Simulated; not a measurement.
# NiC2: the cost of one run

Computed with an electronic-structure code (DFT PBE, scalar-relativistic, plane waves, PAW, unless a step's input says otherwise).

7 further runs of the same task are left out: 1 for a known fault of the program, 2 that didn't finish, 4 set aside as unsound or not needed.

### Step 1. The system as given

Symmetry: Fm-3m, No. 225, cubic system. The conventional cell has a = 5.447 Å, b = 5.447 Å, c = 5.447 Å, α = 90.00°, β = 90.00°, γ = 90.00°. Si (site symmetry -43m) has 4 Ni at 2.36 Å as nearest neighbours. Around Ni (site symmetry m-3m) lie 8 Si at 2.36 Å.

Coordinates:

```cif
data_structure
_symmetry_space_group_name_H-M 'P 1'
_symmetry_Int_Tables_number 1
_cell_length_a 3.8515
_cell_length_b 3.8515
_cell_length_c 3.8515
_cell_angle_alpha 60.000
_cell_angle_beta 60.000
_cell_angle_gamma 60.000
_cell_volume 40.40
loop_
_atom_site_label
_atom_site_type_symbol
_atom_site_fract_x
_atom_site_fract_y
_atom_site_fract_z
_atom_site_occupancy
Si1 Si 0.25000 0.25000 0.25000 1
Si2 Si 0.75000 0.75000 0.75000 1
Ni1 Ni 0.00000 0.00000 0.00000 1
```

It goes back to an entry of the Materials Project, which need not be the stable form.

It is the result of an earlier relaxation at this level (volume 13.47 Å³/atom; gap on the mesh: none (metal)).

### Step 2. The substitution Si → C

NiC2 starts from the relaxed positions of Si2Ni, with all lengths scaled by 0.865, a guess from tabulated radii. Atoms that may carry a moment start with parallel spins.

### Step 3. A first look at the start (NiC2)

Input file input.yaml:

```yaml
crystal:
  lattice:
    - [0.0, 2.3546727874, 2.3546727874]
    - [2.3546727874, 0.0, 2.3546727874]
    - [2.3546727874, 2.3546727874, 0.0]
  atoms:
    - { symbol: C, position: [0.25, 0.25, 0.25] }
    - { symbol: C, position: [0.75, 0.75, 0.75] }
    - { symbol: Ni, position: [0.0, 0.0, 0.0], spin: 2.0 }
basis:
  ecutwfc: 420
kpoints:
  mp_grid: { grid: [6, 6, 6] }
hamiltonian:
  xc: pbe
scf:
  occupations: { method: gaussian, width: 0.1 }
  lower_state_search: "off"
output:
  forces: true
  stress: true
  eigenvalues: true
  populations: true
magnetization:
  spin_polarized: true
```

Command:

```sh
$ dft run input.yaml --threads 1 --pin off --max-ram 2560MiB --backend cpu --events-out ev --progress --plain --runs-dir out
```

What time and memory should one allow on 1 thread of Intel Xeon Platinum 8488C (Sapphire Rapids), shared host?

About 1.4 s, with a peak of 0.31 GiB.
